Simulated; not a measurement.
# Cr3Rh: magnetic states, part 2 of 2

This session on Cr3Rh sets out to relax the cell, then find which magnetic order is lowest.

DFT PBE, scalar-relativistic, plane waves, PAW for the base; runs at other levels say so in their headings and inputs. The steps go on from the part before. Steps at another level of theory say so in their titles or inputs.

**4. Magnetic start: large parallel starting moments**

input.yaml reads:

```yaml
crystal:
  lattice:
    - [3.6729709809, 0.0, 0.0]
    - [0.0, 3.6729709809, 0.0]
    - [0.0, 0.0, 3.6729709809]
  atoms:
    - { symbol: Cr, position: [0.0, 0.5, 0.5], spin: 4.5 }
    - { symbol: Cr, position: [0.5, 0.0, 0.5], spin: 4.5 }
    - { symbol: Cr, position: [0.5, 0.5, 0.0], spin: 4.5 }
    - { symbol: Rh, position: [0.0, 0.0, 0.0] }
basis:
  ecutwfc: 420
kpoints:
  mp_grid: { grid: [12, 12, 12] }
hamiltonian:
  xc: pbe
scf:
  occupations: { method: gaussian, width: 0.1 }
  lower_state_search: "off"
output:
  forces: true
  stress: true
  eigenvalues: true
  populations: true
magnetization:
  spin_polarized: true
```

Launch:

```
$ dft run input.yaml --threads 1 --pin off --max-ram 2560MiB --backend cpu --events-out ev --progress --plain --runs-dir out
```

The log of the run (excerpt; [...] marks lines left out):

```text
Warning: RAYON_NUM_THREADS=1 ignored (pool sized by the plan → 1); use --threads N
[...]
Pseudopotentials: kind: paw
Pseudopotential: Cr, paw, valence charge 14, recommended cutoff 420 eV (normal), Cr.paw
Pseudopotential: Rh, paw, valence charge 17, recommended cutoff 420 eV (normal), Rh.paw
Functional definition: PBE
[...]
Crystal: 4 atoms, lattice volume = 49.551 Å³
Basis set: ecut = 420 eV, 949 PW (Γ), exchange–correlation on 50×50×50 points (8 copies of the dense FFT grid, shifted against one another)
Bands: 44, of which v1, the nominal top of the filled ones, is band 30 counted from 1 (29 counted from 0)
Symmetry: 48 space group operations
Space group: Pm-3m (ITA 221), of the structure as read, at distance tolerance 3.7e-5 Å
Magnetic group: BNS 221.92 (UNI 1594), of the structure as read, at distance tolerance 3.7e-5 Å
k-points: 84 of 1728
[...]
Starting moments: Σ|m| = 13.5 μB on 3 of 4 sites
[...]
WARN: the starting moments were not kept: the SCF closed with an absolute magnetisation of 1.8e-5 μB, where they sum to 13.5 μB in size (3 sites). That is at most 0.1 of that sum. Measured as dr2_m measures the in/out step, that magnetisation stands 7.1e-11 eV from none, at or under the [...]
Per-site moments (μB) at R_I (Å): [(3.028641887517114e-6, 1.0713378586745157), (3.028641887799961e-6, 1.0713378586745157), (3.0286418875546115e-6, 1.0713378586745157), (5.881254457859861e-6, 1.0713378586745157)]
Free energy (F): -16535.527000 eV
[...]
E sigma→0 (E₀):  -16535.512149 eV
Entropy (-TS):   -0.029702 eV (-7.426 meV/atom)
Fermi energy:    19.633536 eV
[...]
--- Forces (eV/Å), atoms counted from 1 ---
  atom   1  Cr     0.00000000    -0.00000000    -0.00000000
  atom   2  Cr     0.00000000    -0.00000000    -0.00000000
  atom   3  Cr    -0.00000000     0.00000000    -0.00000000
  atom   4  Rh    -0.00000000    -0.00000000     0.00000000
[...]
--- Stress (GPa, compression-positive) ---
       -0.002751      -0.000000       0.000000
        0.000000      -0.002751       0.000000
        0.000000       0.000000      -0.002751
  P = ⅓ Tr σ = -0.0028 GPa (-0.028 kbar)
--- Band table (eV; the first three rows and the last of 168) ---
[...]
--- Löwdin populations: 4 sites ---
  site symbol       q [e]    m [muB]
     0     Cr     13.8994     0.0000
     1     Cr     13.8994     0.0000
     2     Cr     13.8994     0.0000
     3     Rh     16.9058     0.0000
  spilling = 0.006709 (of n_electrons = 59.000000)
```

Run time: 45 s. Hardware: 1 thread of Arm Neoverse V1, shared host; peak memory 0.5 GiB.

Read-out: -4133.8780 eV/atom at zero smearing, pressure 0.00 GPa and no gap on the mesh. The moments have vanished. The log warns that the starting moments were lost.

**5. Start: ferrimagnetic in the cell, signs ++-**

Edit input.yaml of step 4 so:

```diff
@@ -6,5 +6,5 @@
   atoms:
-    - { symbol: Cr, position: [0.0, 0.5, 0.5], spin: 4.5 }
-    - { symbol: Cr, position: [0.5, 0.0, 0.5], spin: 4.5 }
-    - { symbol: Cr, position: [0.5, 0.5, 0.0], spin: 4.5 }
+    - { symbol: Cr, position: [0.0, 0.5, 0.5], spin: 3.0 }
+    - { symbol: Cr, position: [0.5, 0.0, 0.5], spin: 3.0 }
+    - { symbol: Cr, position: [0.5, 0.5, 0.0], spin: -3.0 }
     - { symbol: Rh, position: [0.0, 0.0, 0.0] }
```

Launch:

```
$ dft run input.yaml --threads 1 --pin off --max-ram 2560MiB --backend cpu --events-out ev --progress --plain --runs-dir out
```

The log of the run (excerpt; [...] marks lines left out):

```text
Warning: RAYON_NUM_THREADS=1 ignored (pool sized by the plan → 1); use --threads N
[...]
Pseudopotentials: kind: paw
Pseudopotential: Cr, paw, valence charge 14, recommended cutoff 420 eV (normal), Cr.paw
Pseudopotential: Rh, paw, valence charge 17, recommended cutoff 420 eV (normal), Rh.paw
Functional definition: PBE
[...]
Crystal: 4 atoms, lattice volume = 49.551 Å³
Basis set: ecut = 420 eV, 949 PW (Γ), exchange–correlation on 50×50×50 points (8 copies of the dense FFT grid, shifted against one another)
Bands: 41, of which v1, the nominal top of the filled ones, is band 30 counted from 1 (29 counted from 0)
Symmetry: 16 space group operations
Space group: P4/mmm (ITA 123), of the structure as read, at distance tolerance 3.7e-5 Å
Magnetic group: BNS 123.339 (UNI 999), of the structure as read, at distance tolerance 3.7e-5 Å
k-points: 196 of 1728
[...]
Starting moments: Σ|m| = 9 μB on 3 of 4 sites
[...]
WARN: the starting moments were not kept: the SCF closed with an absolute magnetisation of 8.8e-5 μB, where they sum to 9 μB in size (3 sites). That is at most 0.1 of that sum. Measured as dr2_m measures the in/out step, that magnetisation stands 2.4e-9 eV from none, at or under the [...]
Per-site moments (μB) at R_I (Å): [(-2.3308519242908874e-5, 1.0713378586745157), (-2.330851924254226e-5, 1.0713378586745157), (3.380450618884918e-5, 1.0713378586745157), (6.64976815550812e-7, 1.0713378586745157)]
Free energy (F): -16535.527000 eV
[...]
E sigma→0 (E₀):  -16535.512149 eV
Entropy (-TS):   -0.029702 eV (-7.426 meV/atom)
Fermi energy:    19.633542 eV
[...]
--- Forces (eV/Å), atoms counted from 1 ---
  atom   1  Cr     0.00000000    -0.00000000     0.00000000
  atom   2  Cr     0.00000000     0.00000000     0.00000000
  atom   3  Cr     0.00000000     0.00000000     0.00000000
  atom   4  Rh    -0.00000000     0.00000000     0.00000000
[...]
--- Stress (GPa, compression-positive) ---
       -0.002689       0.000000       0.000000
        0.000000      -0.002689       0.000000
        0.000000       0.000000      -0.002664
  P = ⅓ Tr σ = -0.0027 GPa (-0.027 kbar)
--- Band table (eV; the first three rows and the last of 392) ---
[...]
--- Löwdin populations: 4 sites ---
  site symbol       q [e]    m [muB]
     0     Cr     13.8994    -0.0000
     1     Cr     13.8994    -0.0000
     2     Cr     13.8994     0.0000
     3     Rh     16.9058     0.0000
  spilling = 0.006709 (of n_electrons = 59.000000)
```

Wall time 2.1 min (1 thread of Arm Neoverse V1, shared host); peak memory 0.74 GiB.

This run gives -4133.8780 eV/atom at zero smearing, pressure 0.00 GPa and no gap on the mesh. The moments have vanished. The log warns that the starting moments were lost.

**6. The magnetic starts in order of energy**

All runs keep the base geometry. Signs run over the atoms with starting moments. Energies are extrapolated to zero smearing. Site moments are spin moments in atom-centred spheres that scale with the neighbour distance.

```
                               start                    ends  energy above the lowest (meV/atom)  site moments (μB)  gap on the mesh (eV)  pressure (GPa)  CPU time
                             no spin  non-magnetic (imposed)                                0.00               none                 metal             0.0      37 s
     large parallel starting moments            non-magnetic                                0.00     none over 0.05                 metal             0.0      45 s
ferrimagnetic in the cell, signs ++-            non-magnetic                                0.00     none over 0.05                 metal             0.0   2.1 min
```

**7. Start: no spin polarisation, with r2SCAN**

input.yaml reads:

```yaml
crystal:
  lattice:
    - [3.6729709809, 0.0, 0.0]
    - [0.0, 3.6729709809, 0.0]
    - [0.0, 0.0, 3.6729709809]
  atoms:
    - { symbol: Cr, position: [0.0, 0.5, 0.5] }
    - { symbol: Cr, position: [0.5, 0.0, 0.5] }
    - { symbol: Cr, position: [0.5, 0.5, 0.0] }
    - { symbol: Rh, position: [0.0, 0.0, 0.0] }
basis:
  ecutwfc: 500
kpoints:
  mp_grid: { grid: [12, 12, 12] }
hamiltonian:
  xc: r2scan
scf:
  occupations: { method: gaussian, width: 0.1 }
  lower_state_search: "off"
output:
  forces: true
  stress: true
  eigenvalues: true
```

Launch:

```
$ dft run input.yaml --threads 1 --pin off --max-ram 2560MiB --backend cpu --events-out ev --progress --plain --runs-dir out
```

The log of the run (excerpt; [...] marks lines left out):

```text
Warning: RAYON_NUM_THREADS=1 ignored (pool sized by the plan → 1); use --threads N
[...]
Pseudopotentials: kind: paw
Pseudopotential: Cr, paw, valence charge 14, recommended cutoff 500 eV (meta_gga), Cr.paw
Pseudopotential: Rh, paw, valence charge 17, recommended cutoff 500 eV (meta_gga), Rh.paw
Functional definition: r2SCAN
[...]
Crystal: 4 atoms, lattice volume = 49.551 Å³
Basis set: ecut = 500 eV, 1237 PW (Γ), exchange–correlation on 108×108×108 points (64 copies of the dense FFT grid, shifted against one another)
Bands: 36, of which v1, the nominal top of the filled ones, is band 30 counted from 1 (29 counted from 0)
Symmetry: 48 space group operations
Space group: Pm-3m (ITA 221), of the structure as read, at distance tolerance 3.7e-5 Å
k-points: 84 of 1728
[...]
SCF iter   1: F=-16561.546462 eV  HF=-16561.886456 eV  |F-HF|=3.40e-1  |Δ(HF+E_count)|=         —  Δρ=2.36e-2  dr2=3.63e-1  dr2_τ=5.85e-2  ethr=1.77e-3  ⟨swp⟩=3.4  Hψ=9392  notcnv=0
[...]
SCF iter   8: F=-16561.862977 eV  HF=-16561.862977 eV  |F-HF|=3.61e-8  |Δ(HF+E_count)|=   7.41e-9  Δρ=9.37e-6  dr2=4.55e-8  dr2_τ=1.75e-9  ethr=1.69e-10  ⟨swp⟩=6.4  Hψ=9808  notcnv=0
[...]
SCF converged after 8 iterations
Free energy (F): -16561.862977 eV
[...]
E sigma→0 (E₀):  -16561.849671 eV
Entropy (-TS):   -0.026611 eV (-6.653 meV/atom)
Fermi energy:    19.528372 eV
[...]
--- Forces (eV/Å), atoms counted from 1 ---
  atom   1  Cr     0.00000000    -0.00000000     0.00000000
  atom   2  Cr     0.00000000    -0.00000000    -0.00000000
  atom   3  Cr     0.00000000     0.00000000     0.00000000
  atom   4  Rh     0.00000000    -0.00000000    -0.00000000
[...]
--- Stress (GPa, compression-positive) ---
       -5.731100       0.000000      -0.000000
        0.000000      -5.731100       0.000000
        0.000000       0.000000      -5.731100
  P = ⅓ Tr σ = -5.7311 GPa (-57.311 kbar)
--- Band table (eV; the first three rows and the last of 84) ---
[...]
```

Run time: 21 s. Hardware: 1 thread of Arm Neoverse V1, shared host; peak memory 0.49 GiB.

This run gives -4140.4624 eV/atom at zero smearing, pressure -5.73 GPa and no gap on the mesh.

**8. Magnetic start with r2SCAN: large parallel starting moments**

Edit input.yaml of step 7 so:

```diff
@@ -6,5 +6,5 @@
   atoms:
-    - { symbol: Cr, position: [0.0, 0.5, 0.5] }
-    - { symbol: Cr, position: [0.5, 0.0, 0.5] }
-    - { symbol: Cr, position: [0.5, 0.5, 0.0] }
+    - { symbol: Cr, position: [0.0, 0.5, 0.5], spin: 4.5 }
+    - { symbol: Cr, position: [0.5, 0.0, 0.5], spin: 4.5 }
+    - { symbol: Cr, position: [0.5, 0.5, 0.0], spin: 4.5 }
     - { symbol: Rh, position: [0.0, 0.0, 0.0] }
@@ -23 +23,4 @@
   eigenvalues: true
+  populations: true
+magnetization:
+  spin_polarized: true
```

Launch:

```
$ dft run input.yaml --threads 1 --pin off --max-ram 2560MiB --backend cpu --events-out ev --progress --plain --runs-dir out
```

The log of the run (excerpt; [...] marks lines left out):

```text
Warning: RAYON_NUM_THREADS=1 ignored (pool sized by the plan → 1); use --threads N
[...]
Pseudopotentials: kind: paw
Pseudopotential: Cr, paw, valence charge 14, recommended cutoff 500 eV (meta_gga), Cr.paw
Pseudopotential: Rh, paw, valence charge 17, recommended cutoff 500 eV (meta_gga), Rh.paw
Functional definition: r2SCAN
[...]
Crystal: 4 atoms, lattice volume = 49.551 Å³
Basis set: ecut = 500 eV, 1237 PW (Γ), exchange–correlation on 108×108×108 points (64 copies of the dense FFT grid, shifted against one another)
Bands: 44, of which v1, the nominal top of the filled ones, is band 30 counted from 1 (29 counted from 0)
Symmetry: 48 space group operations
Space group: Pm-3m (ITA 221), of the structure as read, at distance tolerance 3.7e-5 Å
Magnetic group: BNS 221.92 (UNI 1594), of the structure as read, at distance tolerance 3.7e-5 Å
k-points: 84 of 1728
[...]
Starting moments: Σ|m| = 13.5 μB on 3 of 4 sites
[...]
WARN: the starting moments were not kept: the SCF closed with an absolute magnetisation of 2.7e-5 μB, where they sum to 13.5 μB in size (3 sites). That is at most 0.1 of that sum. Measured as dr2_m measures the in/out step, that magnetisation stands 1.9e-10 eV from none, at or under the [...]
Per-site moments (μB) at R_I (Å): [(6.892081492352977e-6, 1.0713378586745157), (6.892081492426761e-6, 1.0713378586745157), (6.892081492147377e-6, 1.0713378586745157), (4.569091188562294e-6, 1.0713378586745157)]
Free energy (F): -16561.862977 eV
[...]
E sigma→0 (E₀):  -16561.849672 eV
Entropy (-TS):   -0.026610 eV (-6.653 meV/atom)
Fermi energy:    19.528404 eV
[...]
--- Forces (eV/Å), atoms counted from 1 ---
  atom   1  Cr     0.00000000    -0.00000000     0.00000000
  atom   2  Cr     0.00000000     0.00000000     0.00000000
  atom   3  Cr     0.00000000     0.00000000     0.00000000
  atom   4  Rh     0.00000000    -0.00000000    -0.00000000
[...]
--- Stress (GPa, compression-positive) ---
       -5.730705       0.000000       0.000000
        0.000000      -5.730705       0.000000
        0.000000       0.000000      -5.730705
  P = ⅓ Tr σ = -5.7307 GPa (-57.307 kbar)
--- Band table (eV; the first three rows and the last of 168) ---
[...]
--- Löwdin populations: 4 sites ---
  site symbol       q [e]    m [muB]
     0     Cr     13.8779     0.0000
     1     Cr     13.8779     0.0000
     2     Cr     13.8779     0.0000
     3     Rh     16.9347     0.0000
  spilling = 0.007313 (of n_electrons = 59.000000)
```

Wall time 14 min (1 thread of Arm Neoverse V1, shared host); peak memory 1.4 GiB.

This run gives -4140.4624 eV/atom at zero smearing, pressure -5.73 GPa and no gap on the mesh. The moments have vanished. The log warns that the starting moments were lost.

**9. The magnetic starts in order of energy with r2SCAN**

All runs keep the base geometry. Energies are extrapolated to zero smearing. The moments by site are integrated in spheres around the atoms, sized by the neighbour distance.

```
                          start                    ends  energy above the lowest (meV/atom)  site moments (μB)  gap on the mesh (eV)  pressure (GPa)  CPU time
                        no spin  non-magnetic (imposed)                                0.00               none                 metal            -5.7      21 s
large parallel starting moments            non-magnetic                                0.00     none over 0.05                 metal            -5.7    14 min
```

**10. Outcome**

This closing draws on all 2 parts.

| quantity | value |
| --- | --- |
| relaxed cell | a = 3.673 Å, b = 3.673 Å, c = 3.673 Å, α = 90.00°, β = 90.00°, γ = 90.00° |
| space group (0.01 Å) | Pm-3m (No. 221) |
| volume | 12.39 Å³/atom |
| formation energy (elements from runs with the same settings, not shown) | +0.16 eV/atom |
| magnetic state | non-magnetic from all starts in the table |
| magnetic state with r2SCAN | non-magnetic from all starts in the table |

In words: Relaxation left the volume within 0.5 % of the start. No start in the table keeps a moment. All starts in the table with r2SCAN end without moments: as far as tried, the cell is non-magnetic at this level. 
